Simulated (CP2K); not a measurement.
# C2H5BN2 (SMILES B1C=NCN1) at PM6

Aim: the vertical electron affinity of C2H5BN2 at PM6, from 2 runs. Input form: an ASE script.

The results are computed with CP2K 2026.2.

## Step 1: Starting point

C2H5BN2 has 10 atoms, charge 0, and is taken as a singlet. SMILES: `B1C=NCN1`. The shape is that of a GFN2-xTB optimisation.

Bond lengths: B1–C2 1.568 Å, C2–N3 1.279 Å, N3–C4 1.425 Å, B1–N5 1.383 Å, C4–N5 1.450 Å, B1–H6 1.163 Å, C2–H7 1.082 Å, C4–H8 1.098 Å, C4–H9 1.098 Å, N5–H10 1.006 Å. Some angles: B1–C2–N3 111.5°, C2–B1–N5 101.1°, C2–N3–C4 109.6°, N3–C4–N5 106.8°, B1–N5–C4 110.9°, B1–C2–H7 131.7°, N3–C2–H7 116.8°, C2–B1–H6 132.8°, N5–B1–H6 126.0°, N3–C4–H8 109.2°.

## Step 2: Energy and gradient at PM6

The input, molecule.xyz:

```xyz
10

B      0.091120     1.151660    -0.454560
C      1.175370     0.517350     0.483540
N      0.862380    -0.675580     0.821620
C     -0.381910    -1.031230     0.224870
N     -0.820260     0.115140    -0.547960
H      0.000790     2.190720    -0.969110
H      2.105750     0.906450     0.874680
H     -0.240280    -1.919490    -0.404320
H     -1.099700    -1.291940     1.013130
H     -1.693250     0.036900    -1.041890
```

The input, job.py:

```python
import numpy as np
from ase.io import read
from ase.calculators.cp2k import CP2K

atoms = read("molecule.xyz")
atoms.set_cell([19.8, 20.1, 18.1])
atoms.center()
inp = """
&FORCE_EVAL
   METHOD Quickstep
   &DFT
      &QS
         METHOD PM6
         EPS_DEFAULT 1.0E-10
         &SE
            &COULOMB
               CUTOFF [angstrom] 50
               RC_RANGE [angstrom] 0
            &END COULOMB
            &EXCHANGE
               CUTOFF [angstrom] 50
               RC_RANGE [angstrom] 0
            &END EXCHANGE
         &END SE
      &END QS
      ! cluster boundary conditions
      &POISSON
         PERIODIC NONE
         POISSON_SOLVER ANALYTIC
      &END POISSON
      ! self-consistent field
      &SCF
         SCF_GUESS ATOMIC
         EPS_SCF 1.0E-06
         MAX_SCF 80
         ADDED_MOS 4
         &DIAGONALIZATION
            ALGORITHM STANDARD
         &END DIAGONALIZATION
         &MIXING
            METHOD DIRECT_P_MIXING
            ALPHA 0.4
         &END MIXING
      &END SCF
      ! extra output
      &PRINT
         &MOMENTS
            PERIODIC F
            REFERENCE COM
            MAX_MOMENT 1
         &END MOMENTS
         &MO ON
            ENERGIES T
            OCCUPATION_NUMBERS T
            NDIGITS 6
            &EACH
               QS_SCF 0
            &END EACH
            ADD_LAST NUMERIC
         &END MO
         &HIRSHFELD OFF
         &END HIRSHFELD
      &END PRINT
   &END DFT
   ! atoms, cell and kinds
   &SUBSYS
   &END SUBSYS
&END FORCE_EVAL
"""
calculator = CP2K(command="cp2k.psmp -s", label="qs", inp=inp, basis_set=None, basis_set_file=None, potential_file=None, pseudo_potential=None, xc=None, cutoff=None, max_scf=None, charge=None, uks=False,
            force_eval_method=None, print_level="LOW", poisson_solver=None, stress_tensor=False)
atoms.calc = calculator
print("E / eV:", round(atoms.get_potential_energy(), 6))
forces = atoms.get_forces()
print(np.array2string(forces, precision=5, suppress_small=True))
print("largest force / (eV/A): %.4f" % np.linalg.norm(forces, axis=1).max())
```

On the command line:

```
$ OMP_NUM_THREADS=1 python job.py
```

Output:

```text
E / eV: -727.140738
[[-0.00688  0.3003  -0.1348 ]
 [ 1.87926  1.22243  0.59365]
 [ 1.58992 -0.92805  1.37548]
 [-1.22302 -1.66645 -0.00621]
 [-2.03539  0.57178 -1.4878 ]
 [ 0.11201  0.53674 -0.16989]
 [ 0.15059  0.60398 -0.17453]
 [-0.01874 -0.66362 -0.41326]
 [-0.56006 -0.27229  0.4808 ]
 [ 0.11232  0.29517 -0.06343]]
largest force / (eV/A): 2.5852
```

qs.out, cut to the lines that bear on the results:

```text
CP2K| version string:                                       CP2K version 2026.2
[...]
 GLOBAL| Method name                                                        CP2K
[...]
 GLOBAL| Run type                                                   ENERGY_FORCE
[...]
 *** WARNING in qs_kind_types.F:2264 :: Information provided in the input ***
 *** file regarding BASIS for KIND <B> will be ignored!                   ***
 *** WARNING in qs_kind_types.F:2264 :: Information provided in the input ***
 *** file regarding BASIS for KIND <C> will be ignored!                   ***
 *** WARNING in qs_kind_types.F:2264 :: Information provided in the input ***
 *** file regarding BASIS for KIND <N> will be ignored!                   ***
 *** WARNING in qs_kind_types.F:2264 :: Information provided in the input ***
 *** file regarding BASIS for KIND <H> will be ignored!                   ***
[...]
                             - Atoms:                                         10
[...]
                             - Spherical basis functions:                     25
[...]
 Number of electrons:                                                         26
[...]
     1 P_Mix/Diag. 0.40E+00    0.0     0.68470164       -19.2093110838 -1.92E+01
[...]
    17 DIIS/Diag.  0.25E-06    0.0     0.00000030       -26.7219315909 -4.90E-12
  *** SCF run converged in    17 steps ***
  Core-core repulsion energy [eV]:                           1887.16637065491273
  Core Hamiltonian energy [eV]:                             -1149.64985149413724
  Two-electron integral energy [eV]:                        -2929.31451413609602
  Electronic energy [eV]:                                   -2614.30710856218548
  Total energy [eV]:                                         -727.14073790727264
  Atomic reference energy [eV]:                               727.88008253372436
  Heat of formation [kcal/mol]:                                17.04969347339177
[...]
 SE_DIPOLE| Moment [Debye]          2.38970576       0.37961241       1.28029151
 SE_DIPOLE| Derivative [a.u.]       0.00000000       0.00000000       0.00000000
 ENERGY| Total FORCE_EVAL ( QS ) energy [hartree]            -26.721931590850993
[...]
```

It took 0.78 s on 1 thread of Arm Neoverse V1, shared host.

## Step 3: The doublet anion

molecule.xyz is that of step 2.

The input, cp2k_ase.py:

```python
import numpy as np
from ase.io import read
from ase.calculators.cp2k import CP2K

atoms = read("molecule.xyz")
atoms.set_cell([19.8, 20.1, 18.1])
atoms.center()
inp = """
&FORCE_EVAL
  METHOD QS
  &DFT
    CHARGE -1
    MULTIPLICITY 2
    UNRESTRICTED_KOHN_SHAM T
    &QS
      METHOD PM6
      EPS_DEFAULT 1.0E-10
      &SE
        &COULOMB
          CUTOFF [angstrom] 50
          RC_RANGE [angstrom] 0
        &END COULOMB
        &EXCHANGE
          CUTOFF [angstrom] 50
          RC_RANGE [angstrom] 0
        &END EXCHANGE
      &END SE
    &END QS
    &POISSON
      PERIODIC NONE
      POISSON_SOLVER ANALYTIC
    &END POISSON
    &SCF
      SCF_GUESS ATOMIC
      EPS_SCF 1.0E-06
      MAX_SCF 100
      ADDED_MOS 2
      &DIAGONALIZATION
        ALGORITHM STANDARD
      &END DIAGONALIZATION
      &MIXING
        METHOD DIRECT_P_MIXING
        ALPHA 0.4
      &END MIXING
    &END SCF
    &PRINT
      &MOMENTS
        PERIODIC F
        REFERENCE COM
        MAX_MOMENT 1
      &END MOMENTS
      &MO ON
        ENERGIES T
        OCCUPATION_NUMBERS T
        NDIGITS 6
        &EACH
          QS_SCF 0
        &END EACH
        ADD_LAST NUMERIC
      &END MO
      &HIRSHFELD OFF
      &END HIRSHFELD
    &END PRINT
  &END DFT
  &SUBSYS
  &END SUBSYS
&END FORCE_EVAL
"""
cp2k = CP2K(command="cp2k.psmp -s", label="calc", inp=inp, basis_set=None, basis_set_file=None, potential_file=None, pseudo_potential=None, xc=None, cutoff=None, max_scf=None, charge=None, uks=False,
            force_eval_method=None, print_level="LOW", poisson_solver=None, stress_tensor=False)
atoms.calc = cp2k
print("E / eV:", round(atoms.get_potential_energy(), 6))
forces = atoms.get_forces()
print(np.array2string(forces, precision=5, suppress_small=True))
print("largest force / (eV/A): %.4f" % np.linalg.norm(forces, axis=1).max())
```

On the command line:

```
$ OMP_NUM_THREADS=1 python cp2k_ase.py
```

Output:

```text
E / eV: -727.197205
[[ 2.3954   0.84988  1.07647]
 [ 1.36294  4.7868  -1.29495]
 [ 1.1437  -3.88282  2.41185]
 [-1.09157 -1.47121 -0.0129 ]
 [-3.46595 -0.83178 -1.73351]
 [ 0.06654  0.42433 -0.14733]
 [-0.14619  0.53727 -0.32519]
 [-0.10198 -0.59993 -0.43199]
 [-0.59682 -0.24254  0.38536]
 [ 0.43392  0.43001  0.07219]]
largest force / (eV/A): 5.1428
```

calc.out, cut to the lines that bear on the results:

```text
CP2K| version string:                                       CP2K version 2026.2
[...]
 GLOBAL| Method name                                                        CP2K
[...]
 GLOBAL| Run type                                                   ENERGY_FORCE
[...]
 *** WARNING in qs_kind_types.F:2264 :: Information provided in the input ***
 *** file regarding BASIS for KIND <B> will be ignored!                   ***
 *** WARNING in qs_kind_types.F:2264 :: Information provided in the input ***
 *** file regarding BASIS for KIND <C> will be ignored!                   ***
 *** WARNING in qs_kind_types.F:2264 :: Information provided in the input ***
 *** file regarding BASIS for KIND <N> will be ignored!                   ***
 *** WARNING in qs_kind_types.F:2264 :: Information provided in the input ***
 *** file regarding BASIS for KIND <H> will be ignored!                   ***
[...]
                             - Atoms:                                         10
[...]
                             - Spherical basis functions:                     25
[...]
 Number of electrons:                                                         14
[...]
     1 P_Mix/Diag. 0.40E+00    0.0     0.34666763       -19.3713389716 -1.94E+01
[...]
    25 DIIS/Diag.  0.52E-07    0.0     0.00000065       -26.7240067118 -1.82E-12
  *** SCF run converged in    25 steps ***
  Core-core repulsion energy [eV]:                           1887.16637065491273
  Core Hamiltonian energy [eV]:                             -1170.65207698339805
  Two-electron integral energy [eV]:                        -2887.42299698506986
  Electronic energy [eV]:                                   -2614.36357547593298
  Total energy [eV]:                                         -727.19720482102036
  Atomic reference energy [eV]:                               727.88008253372436
  Heat of formation [kcal/mol]:                                15.74753540482244
[...]
 SE_DIPOLE| Moment [Debye]          2.98474318       1.87371799       0.97883535
 SE_DIPOLE| Derivative [a.u.]       0.00000000       0.00000000       0.00000000
 ENERGY| Total FORCE_EVAL ( QS ) energy [hartree]            -26.724006711838570
[...]
```

Run time: 0.82 s. Hardware: 1 thread of Arm Neoverse V1, shared host.

## Step 4: Results

Level: PM6.

```
                                         quantity          value
                    singlet C2H5BN2: total energy   -26.72193 Eh
                   singlet C2H5BN2: dipole moment         2.74 D
                     singlet C2H5BN2: HOMO energy      -10.12 eV
                     singlet C2H5BN2: LUMO energy        0.25 eV
                   singlet C2H5BN2: HOMO–LUMO gap       10.37 eV
               singlet C2H5BN2: heat of formation  17.0 kcal/mol
                      doublet anion: total energy   -26.72401 Eh
doublet anion: HOMO energy (highest over α and β)       -0.36 eV
 doublet anion: LUMO energy (lowest over α and β)        6.68 eV
                 doublet anion: heat of formation  15.7 kcal/mol
vertical electron affinity (to the doublet anion)       0.056 eV
```

What this shows: At fixed nuclei the extra electron is bound by 0.06 eV (1.3 kcal/mol). A minimal valence basis can't be trusted even for the sign of an electron affinity.
